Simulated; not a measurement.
# LaBi (P6_3/mmc, relaxed from the wurtzite prototype): testing the settings of Wannier runs

Aim: run 2 Wannier inputs for LaBi (P6_3/mmc, relaxed from the wurtzite prototype) as typed, and read from each log whether it ends well.

Program: an electronic-structure code. Level of theory: plane waves, PAW; the settings change from run to run, as each input shows. These are calculated values, not measurements.

2 further runs of the same task are left out: 2 that didn't finish. Runs told in other sessions of the task aren't counted.

## 1. Starting point

It takes space group P6_3/mmc (No. 194, hexagonal). Conventional cell: a = 5.640 Å, b = 5.640 Å, c = 6.594 Å, α = 90.00°, β = 90.00°, γ = 120.00°. Around La (site symmetry -6m2) lie 5 Bi at 3.26 to 3.30 Å. Bi (site symmetry -6m2) has 5 La at 3.26 to 3.30 Å in its first shell of neighbours.

Coordinates:

```
La Bi
1.0
     5.63969    0.00000    0.00000
    -2.81984    4.88411    0.00000
     0.00000    0.00000    6.59395
La Bi
2 2
Direct
  0.33333 0.66667 0.93750
  0.66667 0.33333 0.43750
  0.33333 0.66667 0.43750
  0.66667 0.33333 0.93750
```

The cell was relaxed beforehand with r2SCAN; those runs aren't shown. No run includes spin-orbit coupling, which matters for Bi, La.

## 2. Input 1

input.yaml

```yaml
crystal:
  lattice:
    - [5.6396865427, 0.0, 0.0]
    - [-2.8198432714, 4.8841118153, 0.0]
    - [0.0, 0.0, 6.5939480432]
  atoms:
    - { symbol: La, position: [0.3333333333, 0.6666666667, -0.0625] }
    - { symbol: La, position: [0.6666666667, 0.3333333333, 0.4375] }
    - { symbol: Bi, position: [0.3333333333, 0.6666666667, 0.4375] }
    - { symbol: Bi, position: [0.6666666667, 0.3333333333, 0.9375] }
kpoints:
  mp_grid: { grid: [6, 6, 4] }
  band_path:
    path:
      - [[0.0, 0.0, 0.0], [0.5, 8.806436782774e-18, -2.922139839711e-20], [0.3333333333333, 0.3333333333333, -5.844279679387e-20], [0.0, 0.0, 0.0], [2.003634018182e-47, 7.312537806578e-37, 0.5], [0.5, 8.790375617582e-18, 0.5], [0.3333333333333, 0.3333333333333, 0.5], [2.003634018182e-47, 7.312537806578e-37, 0.5]]
      - [[0.5, 8.790375617582e-18, 0.5], [0.5, 8.806436782774e-18, -2.922139839711e-20]]
      - [[0.3333333333333, 0.3333333333333, 0.5], [0.3333333333333, 0.3333333333333, -5.844279679387e-20]]
    npoints: 10
hamiltonian:
  xc: pbe
scf:
  occupations: { method: fermi_dirac, width: 0.02 }
  n_extra_bands: 16
output:
  forces: false
  stress: false
  eigenvalues: true
  wannier:
    kmesh: [6, 6, 4]
    projections:
      - { species: Bi, l: s, shell: 6 }
      - { species: Bi, l: p, shell: 6 }
      - { species: La, l: s, shell: 6 }
      - { species: La, l: p, shell: 6 }
    minimise: true
    write_hr: true
    conv_tol: 1.0e-08
    max_iter: 3000
    disentanglement: { window: [-18.47, 23.53], frozen_window: [-0.47, 9.03] }
```

Command:

```
$ dft run input.yaml --threads 4 --pin off --max-ram 3686MiB --backend cpu --events-out ev --progress --plain --runs-dir out
```

The log of the run:

```text
Warning: RAYON_NUM_THREADS=4 ignored (pool sized by the plan → 4); use --threads N
La: projections on atomic orbitals take those of the free atom [Kr 4d10] 4f0 5s2 5p6 5d1 6s2, of charge +0.00 (hamiltonian.pseudopotentials.projection_atoms); the dataset's partial waves leave at most 1.9e-5 of an orbital's norm unspanned inside its sphere
La: the file doesn't list 6p, so it is added from the neutral free atom; the dataset's partial waves leave at most 2.1e-4 of an orbital's norm unspanned inside its sphere
scf.n_extra_bands = 16 over 26 filled bands (N_el = 52.0): the run solves 42 bands
Engine: dft, aarch64-unknown-linux-gnu
Pseudopotentials: kind: paw
Pseudopotential: La, paw, valence charge 11, recommended cutoff 420 eV (normal), La.paw
Pseudopotential: Bi, paw, valence charge 15, recommended cutoff 420 eV (normal), Bi.paw
Functional definition: PBE
  parameter kappa = 0.804
  parameter beta = 0.06672455060314922
  exchange = pbe_x(kappa = kappa, mu = beta*pi^2/3)
  correlation = pbe_c(beta = beta)
Crystal: 4 atoms, lattice volume = 181.629 Å³
Basis set: ecut = 420 eV, 3587 PW (Γ)
Bands: 42, of which v1, the nominal top of the filled ones, is band 26 counted from 1 (25 counted from 0)
Symmetry: 24 space group operations
Space group: P63/mmc (ITA 194), of the structure as read, at distance tolerance 5.7e-5 Å
k-points: 21 of 144
Non-local potential: La, projectors of the file, l = 0: 3, l = 1: 2, l = 2: 2, l = 3: 3
Non-local potential: Bi, projectors of the file, l = 0: 2, l = 1: 2, l = 2: 2, l = 3: 2
PAW form: soft (Blöchl's): semilocal exchange-correlation on the pseudo side does not see the compensation charge
PAW one-centre angular grid: La, 590 points (default); XC on 64 Gauss nodes
PAW one-centre angular grid: Bi, 590 points (default); XC on 64 Gauss nodes
Initial density: superposition of atomic densities (neutral atoms: chi_scale 0, normalization atom), corrected by the library's trained network
Initial wavefunctions: pseudopotential atomic-orbital guess
Functional: x = pbe(κ = 0.804, μ = 0.2195149727645171), c = pbe(β = 0.06672455060314922)
SCF iter   1: F=—  HF=-37296.566228 eV  |F-HF|=—  |Δ(HF+E_count)|=         —  Δρ=2.03e-3  dr2=1.21e-2  ethr=1.77e-3  ⟨swp⟩=6.9  Hψ=3519  notcnv=0  defer=2
preconditioner: auto → Resta (q_TF=auto, 2.215 Å⁻¹)  ε∞=5.6  [insulator: Δε(μ)=0.265 eV  Ē_g=5.115 eV  σ=0.020 eV  W_gap=0.51  n_scr=22 (ndim 8)  ℏωp=11.0 eV  f_vac=0.114  D(μ)=0.36/eV (n_scr^D=0)  ε∞_Penn≈5.6]
SCF iter   2: F=—  HF=-37296.567256 eV  |F-HF|=—  |Δ(HF+E_count)|=   1.03e-3  Δρ=1.18e-3  dr2=4.92e-3  ethr=2.34e-5  ⟨swp⟩=2.8  Hψ=1780  notcnv=0  defer=174
SCF iter   3: F=—  HF=-37296.567399 eV  |F-HF|=—  |Δ(HF+E_count)|=   1.43e-4  Δρ=2.66e-4  dr2=3.85e-4  ethr=9.47e-6  ⟨swp⟩=2.0  Hψ=1068  notcnv=0  defer=174
SCF iter   4: F=—  HF=-37296.567457 eV  |F-HF|=—  |Δ(HF+E_count)|=   5.76e-5  Δρ=1.47e-4  dr2=9.33e-5  ethr=7.41e-7  ⟨swp⟩=2.6  Hψ=1311  notcnv=0  defer=174
SCF iter   5: F=—  HF=-37296.567591 eV  |F-HF|=—  |Δ(HF+E_count)|=   1.34e-4  Δρ=5.35e-5  dr2=1.34e-5  ethr=1.79e-7  ⟨swp⟩=2.0  Hψ=870  notcnv=0  defer=174
SCF iter   6: F=—  HF=-37296.567609 eV  |F-HF|=—  |Δ(HF+E_count)|=   1.81e-5  Δρ=2.19e-5  dr2=1.86e-6  ethr=2.57e-8  ⟨swp⟩=2.2  Hψ=979  notcnv=0  defer=174
SCF iter   7: F=—  HF=-37296.567613 eV  |F-HF|=—  |Δ(HF+E_count)|=   4.02e-6  Δρ=6.69e-6  dr2=1.06e-7  ethr=3.58e-9  ⟨swp⟩=2.2  Hψ=1062  notcnv=0  defer=174
SCF iter   8: F=-37296.567613 eV  HF=-37296.567613 eV  |F-HF|=5.44e-9  |Δ(HF+E_count)|=   7.46e-8  Δρ=1.17e-6  dr2=2.99e-9  ethr=1.92e-10  ⟨swp⟩=8.6  Hψ=3283  notcnv=0
SCF 1 converged in 8 iterations: F = -37296.567613 eV  dr2 = 2.99e-9
NSCF: frozen V_eff on 93 k-points
NSCF: frozen V_eff on 25 k-points
the Wannier pass solved 25 of the 144 points of its mesh, and has the states at the others by symmetry: states obtained by the crystal's operations at points that were solved too leave a residual of 3.36e-13 eV (read by the count's bands and the next), within 5.56e-6 eV
NSCF: frozen V_eff on 25 k-points
the Wannier pass solved 25 of the 144 points of its mesh, and has the states at the others by symmetry: states obtained by the crystal's operations at points that were solved too leave a residual of 2.98e-13 eV (read by the count's bands and the next), within 5.56e-6 eV
NSCF: frozen V_eff on 25 k-points
the Wannier pass solved 25 of the 144 points of its mesh, and has the states at the others by symmetry: states obtained by the crystal's operations at points that were solved too leave a residual of 4.49e-13 eV (read by the count's bands and the next), within 5.56e-6 eV
SCF converged after 8 iterations
Free energy (F): -37296.567613 eV
Harris-Foulkes:  -37296.567613 eV  (|F-HF|=5.44e-9)
Internal energy: -37296.567147 eV  (E = F + TS)
E sigma→0 (E₀):  -37296.567380 eV
Entropy (-TS):   -0.000466 eV (-0.117 meV/atom)
Fermi energy:    7.478046 eV
--- Per-component energies (eV) ---
  E_band       = -440.225682
  E_kinetic    = 989.023977
  E_local      = -4804.614814  (includes V_loc(G=0)·N_el)
  E_nonlocal   = 1306.239261
  E_hartree    = 1675.151389
  E_xc         = -578.089888
  E_vxc        = -579.937101  (∫ρ·V_xc dr)
  E_paw        = -32161.340500  (= ΣΔE_a)
  E_vpaw       = -701.240236  (= ΣTr[D̂ρ^β])
  E_aug_tail   = -0.000890  (compensation charges beyond the density's cutoff)
  E_ewald      = -3722.935680
  E_smearing   = -0.000466  (= −TS)
  E_closure    = -0.000000  (closes the sum)
  Σ components = -37296.567613   (vs F -37296.567613, Δ=0.00e0)
--- Band table (eV; the first three rows and the last of 21) ---
  k-point 0: bands = ["-25.7458", "-25.7318", "-14.2841", "-14.2740", "-14.2713", "-14.2713", "-14.2704", "-14.2704", "-14.2387", "-14.2387", "-14.2295", "-14.2295", "-9.4977", "-9.4525", "-9.4525", "-9.3883", "-9.3883", "-9.3340", "-2.8317", "-2.4917", "5.8190", "5.8190", "5.9166", "5.9166", "6.0727", "7.5255", "8.1696", "8.1696", "8.3907", "8.8527", "8.8527", "8.9176", "8.9227", "8.9265", "8.9515", "8.9611", "8.9611", "9.0584", "9.0584", "9.1157", "9.1157", "9.2085"]
  k-point 1: bands = ["-25.7434", "-25.7335", "-14.2912", "-14.2842", "-14.2716", "-14.2716", "-14.2710", "-14.2710", "-14.2371", "-14.2371", "-14.2307", "-14.2307", "-9.4715", "-9.4421", "-9.4421", "-9.3967", "-9.3967", "-9.3566", "-2.6738", "-2.4252", "5.5616", "5.7431", "5.7431", "5.7913", "5.7913", "6.2973", "8.4814", "8.4814", "8.5222", "8.8597", "8.8597", "8.8615", "8.9226", "8.9466", "8.9590", "8.9749", "8.9749", "9.0298", "9.0298", "9.0640", "9.2672", "9.2672"]
  k-point 2: bands = ["-25.7381", "-25.7381", "-14.2962", "-14.2962", "-14.2718", "-14.2718", "-14.2718", "-14.2718", "-14.2336", "-14.2336", "-14.2336", "-14.2336", "-9.4184", "-9.4184", "-9.4184", "-9.4184", "-9.4123", "-9.4123", "-2.4310", "-2.4310", "5.3107", "5.3107", "5.6787", "5.6787", "5.6787", "5.6787", "8.7272", "8.7272", "8.7948", "8.7948", "8.7948", "8.7948", "8.9346", "8.9346", "8.9965", "8.9965", "9.0040", "9.0040", "9.0040", "9.0040", "9.8225", "9.8225"]
  k-point 20: bands = ["-25.7371", "-25.7371", "-14.3033", "-14.3033", "-14.2643", "-14.2643", "-14.2549", "-14.2549", "-14.2354", "-14.2354", "-14.2344", "-14.2344", "-9.5899", "-9.5899", "-9.4542", "-9.4542", "-9.3104", "-9.3104", "-2.1574", "-2.1574", "4.7491", "4.7491", "6.1297", "6.1297", "6.1442", "6.1442", "8.4774", "8.4774", "8.7807", "8.7807", "8.8761", "8.8761", "8.8969", "8.8969", "9.0076", "9.0076", "9.0078", "9.0078", "9.0115", "9.0115", "9.0670", "9.0670"]
WARN: one of the run's output files is refused, and neither it nor the files that depend on it are written in full: <dir> frozen window holds 17 > num_wann = 16 bands at ik = 0 (ik counts from 0, the k-points of the .win, .mmn and .eig files from 1)
Error: frozen window holds 17 > num_wann = 16 bands at ik = 0 (ik counts from 0, the k-points of the .win, .mmn and .eig files from 1)
```

Run time: 41 s. Hardware: 4 threads of Arm Neoverse V1, shared host; peak memory 1.2 GiB.

What is wrong: The run stopped with an error. The frozen window holds more states than there are functions. To mend it, project on all shells that make up the frozen bands, or narrow the frozen window.

## 3. Input 2

Changes to input.yaml since step 2:

```diff
@@ -29,7 +29,3 @@
     kmesh: [6, 6, 4]
-    projections:
-      - { species: Bi, l: s, shell: 6 }
-      - { species: Bi, l: p, shell: 6 }
-      - { species: La, l: s, shell: 6 }
-      - { species: La, l: p, shell: 6 }
+    projections: [{ species: La, l: d, shell: 5 }, { species: Bi, l: p, shell: 6 }]
     minimise: true
@@ -37,3 +33,3 @@
     conv_tol: 1.0e-08
-    max_iter: 3000
-    disentanglement: { window: [-18.47, 23.53], frozen_window: [-0.47, 9.03] }
+    max_iter: 1000
+    disentanglement: { window: [13.53, -0.47] }
```

Command:

```
$ dft run input.yaml --threads 4 --pin off --max-ram 3686MiB --backend cpu --events-out ev --progress --plain --runs-dir out
```

The log of the run:

```text
Error: invalid value for `output.wannier.disentanglement.window`: [13.53, -0.47] eV must be finite with min < max
```

It took 0.1 s on 4 threads of Arm Neoverse V1, shared host; peak memory 0.085 GiB.

Diagnosis: The program refused the input. The outer window runs backwards. Cure: put the lower energy first.

## 4. Summary

| input | settings | ended | fault | time |
| --- | --- | --- | --- | --- |
| 1 | PBE, 16 functions, 6×6×4, window -18.47 to 23.53 eV, frozen -0.47 to 9.03 eV | stopped by an error | the frozen window holds more states than there are functions | 41 s |
| 2 | PBE, 16 functions, 6×6×4, window 13.53 to -0.47 eV | refused | the outer window runs backwards | 0.1 s |

In words: 1 stopped by an error, 1 refused. No run passed without a fault or warning, so no result is quoted.
